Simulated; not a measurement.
# CH2GaNO, SMILES N=[C]1[O][GaH]1: energies of removing a hydrogen

Program: the Python package of the program (0.2.0).

The script reads `ch2gano.xyz`:
```text
6

N     0.95430   -0.73210   -0.82530
C     0.22110   -0.64730    0.25710
O    -0.18730   -1.22210    1.44710
Ga   -0.75440    0.59390    0.80590
H     0.85100    0.09440   -1.53550
H    -1.04260    1.84920   -0.19550
```

The cells in order, each with its output:

**Cell 1**
```python
import dft as az


def total_energy(molecule, charge=0, unpaired=0):
    calc = molecule.calculation().basis(gaussian="def2-TZVP").functional("r2scan0")
    if charge:
        calc = calc.charge(charge)
    if unpaired:
        calc = calc.spin("collinear", total=unpaired)
    return calc.run().report["free_energy_ev"]
```

**Cell 2**
```python
def without(molecule, index):
    rest = az.Crystal.molecule()
    for i, site in enumerate(molecule.cartesian_sites):
        if i != index:
            rest = rest.atom(site.symbol, site.position_ang)
    return rest
```

**Cell 3**
```python
mol = az.Crystal.molecule_from_extxyz("ch2gano.xyz")

whole = total_energy(mol, 0)
hydrogen = total_energy(az.Crystal.molecule().atom("H", (0, 0, 0)), 0, 1)
print(f"E(molecule) = {whole:.5f} eV, E(H) = {hydrogen:.5f} eV")
for index in [4, 5]:
    radical = total_energy(without(mol, index), 0, 1)
    print(f"H{index}: homolysis {(radical + hydrogen - whole):.3f} eV")
    anion = total_energy(without(mol, index), -1)
    print(f"H{index}: loss of a proton {(anion - whole):.3f} eV")
```
Output:
```text
E(molecule) = -56976.68626 eV, E(H) = -13.60215 eV
H4: homolysis 2.904 eV
H4: loss of a proton 15.292 eV
H5: homolysis 0.896 eV
H5: loss of a proton 13.065 eV
```

What to keep in mind:
- Total energies depend on the basis set; only differences at equal settings carry meaning.
- The geometry is a force-field or estimated start, not a minimum of this method, and the basis set is short of its limit. All parts are taken at fixed geometry, without zero-point energy.
- The expectation value of S² is noticeably off S(S+1) in at least one run, so that state is spin-contaminated.
- Anions want diffuse functions, which this basis lacks.
- Wall time of the script: 35 s on 1 thread of Intel(R) Xeon(R) 6975P-C (Granite Rapids), with other jobs on the host, peak memory 0.48 GiB.
